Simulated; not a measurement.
**SiRu: stress in a strained cell**

SiRu is deformed so: z strained by +1 % at fixed volume. What stress and forces result, by LAPW, PAW and all-electron datasets made for the crystal?

Program: an electronic-structure code. Level of theory: DFT PBE, scalar-relativistic. These are calculated values, not measurements.

2 further runs of the same task are left out: 1 that didn't finish, 1 set aside as unsound or not needed.

## (1) The system as given

The structure is cubic, space group Fm-3m (No. 225). The conventional cell has a = 4.886 Å, b = 4.886 Å, c = 4.886 Å, α = 90.00°, β = 90.00°, γ = 90.00°. Around Ru (site symmetry m-3m) lie 6 Si at 2.44 Å. Around Si (site symmetry m-3m) lie 6 Ru at 2.44 Å.

Coordinates:

```
Ru Si
1.0
     0.00000    2.44293    2.44293
     2.44293    0.00000    2.44293
     2.44293    2.44293    0.00000
Ru Si
1 1
Direct
  0.00000 0.00000 0.00000
  0.50000 0.50000 0.50000
```

Atoms are numbered in the order of the input: Ru1, Si2.

## (2) After the deformation

Space group Fm-3m before, I4/mmm after.

## (3) All-electron LAPW

Contents of input.yaml:

```yaml
crystal:
  lattice:
    - [0.0, 2.4308047043, 2.4673577787]
    - [2.4308047043, 0.0, 2.4673577787]
    - [2.4308047043, 2.4308047043, 0.0]
  atoms:
    - { symbol: Ru, position: [0.0, 0.0, 0.0] }
    - { symbol: Si, position: [0.5, 0.5, 0.5] }
kpoints:
  mp_grid: { grid: [12, 12, 12] }
scf:
  occupations: { method: fermi_dirac, width: 0.08 }
hamiltonian:
  xc: pbe
  pseudopotentials: { kind: all_electron, lapw: { basis_error: 0.001 } }
output:
  forces: true
  stress: true
  eigenvalues: true
```

Run with:

```
dft run input.yaml --threads 1 --pin off --max-ram 2048MiB --backend cpu --events-out ev --progress --plain --runs-dir out
```

What it wrote, shortened:

```text
LAPW: plane waves up to 8.488 Å⁻¹, error target 1.0e-3 eV per atom; small_component_spin mean_spin; Si in spheres of 1.091 Å, 12 of its electrons in bands, Dirac shells []; Ru in spheres of 1.340 Å, 26 of its electrons in bands, Dirac shells []
[...]
Pseudopotentials: kind: all_electron
Pseudopotential: Ru, LAPW, valence charge 26, Koelling and Harmon's equation, gaussian nucleus
Pseudopotential: Si, LAPW, valence charge 12, Koelling and Harmon's equation, gaussian nucleus
Functional definition: PBE
[...]
Crystal: 2 atoms, lattice volume = 29.158 Å³
Basis set: ecut = 274.48140052008904 eV, 315 PW (Γ), exchange–correlation at level 2
Bands: 23, of which v1, the nominal top of the filled ones, is band 19 counted from 1 (18 counted from 0)
Symmetry: 16 space group operations
Space group: I4/mmm (ITA 139), of the structure as read, at distance tolerance 3.1e-5 Å
k-points: 163 of 1728
[...]
SCF iter   1: F=—  HF=-131187.764214 eV  |F-HF|=—  |Δ(HF+E_count)|=         —  Δρ=3.54e-2  dr2=4.09e-1  ethr=1.07e-3  ⟨swp⟩=2.1  Hψ=24554  notcnv=0
[...]
the basis was enlarged: its passes take 108.8 KiB over the memory plan, 1 of 1 planned eigensolver slots
[...]
SCF iter   9: F=-131187.406624 eV  HF=-131187.406624 eV  |F-HF|=4.74e-9  |Δ(HF+E_count)|=   7.76e-8  Δρ=4.90e-6  dr2=8.87e-9  ethr=7.46e-10  ⟨swp⟩=2.0  Hψ=10683  notcnv=0
[...]
SCF converged after 9 iterations
Free energy (F): -131187.406624 eV
[...]
E sigma→0 (E₀):  -131187.397583 eV
Entropy (-TS):   -0.018083 eV (-9.042 meV/atom)
Fermi energy:    17.775458 eV
[...]
--- Forces (eV/Å), atoms counted from 1 ---
  atom   1  Ru     0.00000000     0.00000000     0.00000000
  atom   2  Si    -0.00000000    -0.00000000     0.00000000
[...]
--- Stress (GPa, compression-positive) ---
        1.281832      -0.000000      -0.000000
       -0.000000       1.281832       0.000000
       -0.000000       0.000000      -2.278438
  P = ⅓ Tr σ = 0.0951 GPa (0.951 kbar)
--- Band table (eV; the first three rows and the last of 163) ---
  k-point 0: bands = ["-251.2242", "-251.2079", "-251.2035", "-251.1876", "-251.1876", "-116.7152", "-72.7605", "-72.7570", "-72.7570", "-54.5387", "-24.6053", "-24.6053", "-24.5618", "6.1837", "15.0021", "15.1552", "15.1552", "15.3380", "15.3390", "20.9135", "20.9435", "20.9435", "27.5644"]
[...]
```

It took 31 s on 1 thread, shared host.

Read from it: pressure 0.10 GPa; no gap.

## (4) PAW with frozen cores

Edit input.yaml of step 3 so:

```diff
@@ -14,3 +14,3 @@
   xc: pbe
-  pseudopotentials: { kind: all_electron, lapw: { basis_error: 0.001 } }
+  pseudopotentials: { kind: paw }
 output:
@@ -19 +19,2 @@
   eigenvalues: true
+  efg: { contact_densities: true }
```

Run with:

```
dft run input.yaml --threads 1 --pin off --max-ram 2048MiB --backend cpu --events-out ev --progress --plain --runs-dir out
```

What it wrote, shortened:

```text
Ru: output.efg is read without spin–orbit coupling, which moves field gradients at and beside such atoms by some per cent and up to a factor of two; PAW files take it under magnetization.noncollinear and magnetization.spin_orbit
[...]
Pseudopotentials: kind: paw
Pseudopotential: Ru, paw, valence charge 16, recommended cutoff 420 eV (normal)
Pseudopotential: Si, paw, valence charge 4, recommended cutoff 420 eV (normal)
[... 1 set-up line as earlier in the session ...]
[...]
Crystal: 2 atoms, lattice volume = 29.158 Å³
Basis set: ecut = 420 eV, 545 PW (Γ), exchange–correlation on 48×48×48 points (8 copies of the dense FFT grid, shifted against one another)
Bands: 14, of which v1, the nominal top of the filled ones, is band 10 counted from 1 (9 counted from 0)
[... 2 set-up lines as earlier in the session ...]
k-points: 163 of 1728
[...]
--- Forces (eV/Å), atoms counted from 1 ---
  atom   1  Ru     0.00000000     0.00000000     0.00000000
  atom   2  Si    -0.00000000     0.00000000    -0.00000000
[...]
--- Stress (GPa, compression-positive) ---
        1.279310       0.000000      -0.000000
        0.000000       1.279310       0.000000
       -0.000000       0.000000      -2.280577
  P = ⅓ Tr σ = 0.0927 GPa (0.927 kbar)
--- PAW observables at the nuclei: V_zz in 10²¹ V/m², potentials from the cell's mean, atoms counted from 1 ---
  atom   1  Ru V_zz =    -0.116828   η = 0.0000   by run symmetry: allowed
            electrostatic potential = -6798.174864 V   contact ρ = 719451.580108 e/Å³
  atom   2  Si V_zz =    +0.472447   η = 0.0000   by run symmetry: allowed
            electrostatic potential = -1367.917629 V   contact ρ = 12813.230827 e/Å³
--- Band table (eV; the first three rows and the last of 163) ---
  k-point 0: bands = ["-56.4291", "-26.4976", "-26.4976", "-26.4532", "4.2925", "13.1091", "13.2625", "13.2625", "13.4452", "13.4466", "19.0250", "19.0549", "19.0549", "25.6703"]
[...]
```

It took 4.3 s on 1 thread, shared host.

This run gives: pressure 0.09 GPa; no gap; Vzz Ru1 -0.12 (η = 0.00), Si2 0.47 (η = 0.00) (10²¹ V/m²).

## (5) All-electron PAW on datasets made for the crystal

Edit input.yaml of step 4 so:

```diff
@@ -14,3 +14,3 @@
   xc: pbe
-  pseudopotentials: { kind: paw }
+  pseudopotentials: { kind: all_electron, datasets: crystal }
 output:
```

Run with:

```
dft run input.yaml --threads 1 --pin off --max-ram 2048MiB --backend cpu --events-out ev --progress --plain --runs-dir out
```

What it wrote, shortened:

```text
[...]
band count auto-derived: 11 (N_el = 12.0; filled up to band 6; 10 by the electrons, moments and atoms)
Ru: output.efg is read without spin–orbit coupling, which moves field gradients at and beside such atoms by some per cent and up to a factor of two; PAW files take it under magnetization.noncollinear and magnetization.spin_orbit
[...]
[... 1 set-up line as earlier in the session ...]
Pseudopotential: Ru, paw, valence charge 16, recommended cutoff 280 eV (normal), Koelling and Harmon's equation, gaussian nucleus
Pseudopotential: Si, paw, valence charge 12, recommended cutoff 280 eV (normal), Koelling and Harmon's equation, gaussian nucleus
[... 1 set-up line as earlier in the session ...]
[...]
Crystal: 2 atoms, lattice volume = 29.158 Å³
Basis set: ecut = 280 eV, 331 PW (Γ), exchange–correlation on 40×40×40 points (8 copies of the dense FFT grid, shifted against one another)
[...]
--- Forces (eV/Å), atoms counted from 1 ---
  atom   1  Ru     0.00000000     0.00000000    -0.00000000
  atom   2  Si    -0.00000000    -0.00000000    -0.00000000
[...]
--- Stress (GPa, compression-positive) ---
        1.282597      -0.000000      -0.000000
       -0.000000       1.282597       0.000000
       -0.000000       0.000000      -2.276151
  P = ⅓ Tr σ = 0.0963 GPa (0.963 kbar)
  It holds what live shells' own plane waves past their cutoff add
--- PAW observables at the nuclei: V_zz in 10²¹ V/m², potentials from the cell's mean, atoms counted from 1 ---
  atom   1  Ru V_zz =    -0.062866   η = 0.0000   by run symmetry: allowed
            electrostatic potential = -6798.249292 V   contact ρ = 719486.941366 e/Å³
  atom   2  Si V_zz =    +0.464487   η = 0.0000   by run symmetry: allowed
            electrostatic potential = -1367.745058 V   contact ρ = 12822.217893 e/Å³
--- Band table (eV; the first three rows and the last of 163) ---
  k-point 0: bands = ["6.1837", "15.0021", "15.1551", "15.1551", "15.3381", "15.3390", "20.9137", "20.9437", "20.9437"]
[...]
```

Run time: 13 s. Hardware: 1 thread, shared host.

This run gives: pressure 0.10 GPa; no gap; Vzz Ru1 -0.06 (η = 0.00), Si2 0.46 (η = 0.00) (10²¹ V/m²).

## (6) Stress and forces compared

Stress (GPa, compression positive):

| method | xx | yy | zz | yz | xz | xy |
| --- | --- | --- | --- | --- | --- | --- |
| LAPW | 1.28 | 1.28 | -2.28 | 0.00 | 0.00 | 0.00 |
| PAW | 1.28 | 1.28 | -2.28 | 0.00 | 0.00 | 0.00 |
| crystal datasets | 1.28 | 1.28 | -2.28 | 0.00 | 0.00 | 0.00 |

```
          method  pressure (GPa)  Vzz Ru1 (10²¹ V/m²)  Vzz Si2 (10²¹ V/m²)  SCF cycles, all passes   time
            LAPW            0.10                    –                    –                       9   31 s
             PAW            0.09                -0.12                 0.47                       6  4.3 s
crystal datasets            0.10                -0.06                 0.46                       8   13 s
```

## (7) What came out

| quantity | value |
| --- | --- |
| pressure | LAPW 0.10, PAW 0.09, crystal datasets 0.10 GPa |
| largest shear or deviatoric stress (LAPW) | 2.37 GPa |

In words: The largest part of the stress beyond the pressure is 2.37 GPa in size, in the zz component; the atoms are carried along and not relaxed. No run of the undeformed cell stands beside it, so the pressure holds what the given cell had before the change. PAW: stress within 0.01 GPa of LAPW. Crystal datasets: stress within 0.01 GPa of LAPW.
